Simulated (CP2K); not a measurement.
**GFN2-xTB run of C3H8NSi (SMILES C/C=N/[SiH]C)**

Aim: the energy change on altering one bond length of C3H8NSi at GFN2-xTB, from 2 runs. 

The calculation is run with CP2K 2026.2.

6 further runs of the same task are left out: 1 that didn't finish, 5 set aside as unsound or not needed.

### Step 1. Starting point

C3H8NSi has 13 atoms, charge 0, and is taken as a doublet. SMILES: `C/C=N/[SiH]C`. The coordinates come from a GFN2-xTB relaxation. This is one conformer, not always the lowest.

Bond lengths: C1–C2 1.488 Å, C2–N3 1.303 Å, N3–Si4 1.644 Å, Si4–C5 1.885 Å, C1–H6 1.086 Å, C1–H7 1.092 Å, C1–H8 1.091 Å, C2–H9 1.088 Å, Si4–H10 1.460 Å, C5–H11 1.087 Å, C5–H12 1.087 Å, C5–H13 1.085 Å. Some angles: C1–C2–N3 119.9°, C2–N3–Si4 139.8°, N3–Si4–C5 113.4°, C1–C2–H9 117.1°, N3–C2–H9 122.9°, C2–C1–H6 109.8°, C2–C1–H7 110.8°, C2–C1–H8 110.7°, N3–Si4–H10 132.5°, C5–Si4–H10 114.1°.

### Step 2. The energy at GFN2-xTB

Contents of molecule.xyz:

```xyz
13

C     -1.219250    -1.805710     1.417690
C      0.072740    -1.163520     1.051930
N      0.092750    -0.192670     0.183150
Si     1.165610     0.816510    -0.546380
C      0.360330     2.021820    -1.750940
H     -2.033410    -1.328070     0.880520
H     -1.205690    -2.869270     1.172250
H     -1.399990    -1.723010     2.490790
H      0.969930    -1.541730     1.537070
H      2.613620     0.966710    -0.432450
H      0.482460     3.050170    -1.421400
H      0.802960     1.945040    -2.740490
H     -0.702090     1.823740    -1.841730
```

Contents of gas.inp:

```
&global
    project_name gas
    run_type ENERGY
    print_level MEDIUM
&end global

&force_eval
    method QS
    &dft
        multiplicity 2
        unrestricted_kohn_sham T
        &qs
            method XTB
            eps_default 1.0E-10
            &xtb
                gfn_type TBLITE
                &tblite
                    method GFN2
                &end tblite
                check_atomic_charges F
            &end xtb
        &end qs
        &poisson
            periodic NONE
            poisson_solver ANALYTIC
        &end poisson
        &scf
            scf_guess ATOMIC
            eps_scf 1.0E-07
            max_scf 150
            added_mos 4
            &diagonalization
                algorithm STANDARD
            &end diagonalization
            &mixing
                method DIRECT_P_MIXING
                alpha 0.4
            &end mixing
            &smear ON
                method FERMI_DIRAC
                electronic_temperature [K] 300
            &end smear
        &end scf
        &print
            &moments
                periodic F
                reference COM
                max_moment 1
            &end moments
            &mo ON
                energies T
                occupation_numbers T
                ndigits 6
                &each
                    qs_scf 0
                &end each
                add_last NUMERIC
            &end mo
            &hirshfeld OFF
            &end hirshfeld
        &end print
    &end dft
    &subsys
        &cell
            abc 20.6 21.9 21.2
            periodic NONE
        &end cell
        &topology
            coord_file_name molecule.xyz
            coord_file_format XYZ
            &center_coordinates
            &end center_coordinates
        &end topology
    &end subsys
&end force_eval
```

The run is started by

```console
$ OMP_NUM_THREADS=1 cp2k.psmp -i gas.inp -o gas.out
```

The log of the run:

```text
CP2K| version string:                                       CP2K version 2026.2
[...]
 GLOBAL| Method name                                                        CP2K
[...]
 GLOBAL| Run type                                                         ENERGY
[...]
                             - Atoms:                                         13
[...]
                             - Spherical basis functions:                     33
[...]
 Number of electrons:                                                         15
[...]
  *** SCF run converged in    23 steps ***
[...]
  Fermi energy:                                                -0.26403425310208
[...]
 TB_DIPOLE| Moment [Debye]          0.50772901      -0.13337274       0.18600779
 TB_DIPOLE| Derivative [a.u.]       0.00000000       0.00000000       0.00000000
[...]
 ENERGY| Total FORCE_EVAL ( QS ) energy [hartree]            -15.101119047903980
[...]
```

Wall time 0.5 s (1 thread of Arm Neoverse N1, shared host); peak memory 0.14 GiB.

### Step 3. The distorted shape

Contents of molecule.xyz:

```xyz
13

C     -1.261995    -2.165626     1.302353
C      0.029995    -1.523436     0.936593
N      0.050005    -0.552586     0.067813
Si     1.122865     0.456594    -0.661717
C      0.317585     1.661904    -1.866277
H     -2.076155    -1.687986     0.765183
H     -1.248435    -3.229186     1.056913
H     -1.442735    -2.082926     2.375453
H      0.927185    -1.901646     1.421733
H      2.570875     0.606794    -0.547787
H      0.482460     3.050170    -1.421400
H      0.760215     1.585124    -2.855827
H     -0.744835     1.463824    -1.957067
```

Contents of mol.inp:

```
&GLOBAL
   PROJECT mol
   RUN_TYPE ENERGY
   PRINT_LEVEL MEDIUM
&END

&FORCE_EVAL
   METHOD QS
   &DFT
      MULTIPLICITY 2
      UKS T
      &QS
         METHOD XTB
         EPS_DEFAULT 1.0E-10
         &XTB
            GFN_TYPE TBLITE
            &TBLITE
               METHOD GFN2
            &END
            CHECK_ATOMIC_CHARGES F
         &END
      &END
      &POISSON
         PERIODIC NONE
         POISSON_SOLVER ANALYTIC
      &END
      &SCF
         SCF_GUESS ATOMIC
         EPS_SCF 1.0E-07
         MAX_SCF 150
         ADDED_MOS 4
         &DIAGONALIZATION
            ALGORITHM STANDARD
         &END
         &MIXING
            METHOD DIRECT_P_MIXING
            ALPHA 0.4
         &END
         &SMEAR ON
            METHOD FERMI_DIRAC
            ELECTRONIC_TEMPERATURE [K] 300
         &END
      &END
      &PRINT
         &MOMENTS
            PERIODIC F
            REFERENCE COM
            MAX_MOMENT 1
         &END
         &MO ON
            ENERGIES T
            OCCUPATION_NUMBERS T
            NDIGITS 6
            &EACH
               QS_SCF 0
            &END
            ADD_LAST NUMERIC
         &END
         &HIRSHFELD OFF
         &END
      &END
   &END
   &SUBSYS
      &CELL
         ABC 20.6 22.3 21.2
         PERIODIC NONE
      &END
      &TOPOLOGY
         COORD_FILE_NAME molecule.xyz
         COORD_FILE_FORMAT XYZ
         &CENTER_COORDINATES
         &END
      &END
   &END
&END
```

The run is started by

```console
$ OMP_NUM_THREADS=1 cp2k.psmp mol.inp > mol.out
```

The log of the run:

```text
CP2K| version string:                                       CP2K version 2026.2
[...]
 GLOBAL| Method name                                                        CP2K
[...]
 GLOBAL| Run type                                                         ENERGY
[...]
                             - Atoms:                                         13
[...]
                             - Spherical basis functions:                     33
[...]
 Number of electrons:                                                         15
[...]
  *** SCF run converged in    23 steps ***
[...]
  Fermi energy:                                                -0.26727971718757
[...]
 TB_DIPOLE| Moment [Debye]          0.42332020      -0.70036693       0.13539710
 TB_DIPOLE| Derivative [a.u.]       0.00000000       0.00000000       0.00000000
[...]
 ENERGY| Total FORCE_EVAL ( QS ) energy [hartree]            -15.059941635580772
[...]
```

It took 0.52 s on 1 thread of Arm Neoverse N1, shared host; peak memory 0.14 GiB.

### Step 4. What came out

At GFN2-xTB:

| quantity | value |
| --- | --- |
| first shape: total energy | -15.10112 Eh |
| first shape: dipole moment (from atomic charges alone) | 0.56 D |
| first shape: HOMO energy (highest over α and β) | -7.43 eV |
| first shape: LUMO energy (lowest over α and β) | -6.94 eV |
| distorted shape: total energy | -15.05994 Eh |
| distorted shape: dipole moment (from atomic charges alone) | 0.83 D |
| distorted shape: HOMO energy (highest over α and β) | -7.51 eV |
| distorted shape: LUMO energy (lowest over α and β) | -7.03 eV |
| energy change with the C5–H11 bond stretched from 1.087 to 1.467 Å | 1.120 eV |

What this shows: With the C5–H11 bond stretched from 1.087 to 1.467 Å the energy rises by 1.12 eV (26 kcal/mol). The dipole (first shape) comes from point charges on the atoms alone, without atomic dipoles, so it is partial. The dipole (distorted shape) comes from point charges on the atoms alone, without atomic dipoles, so it is partial.
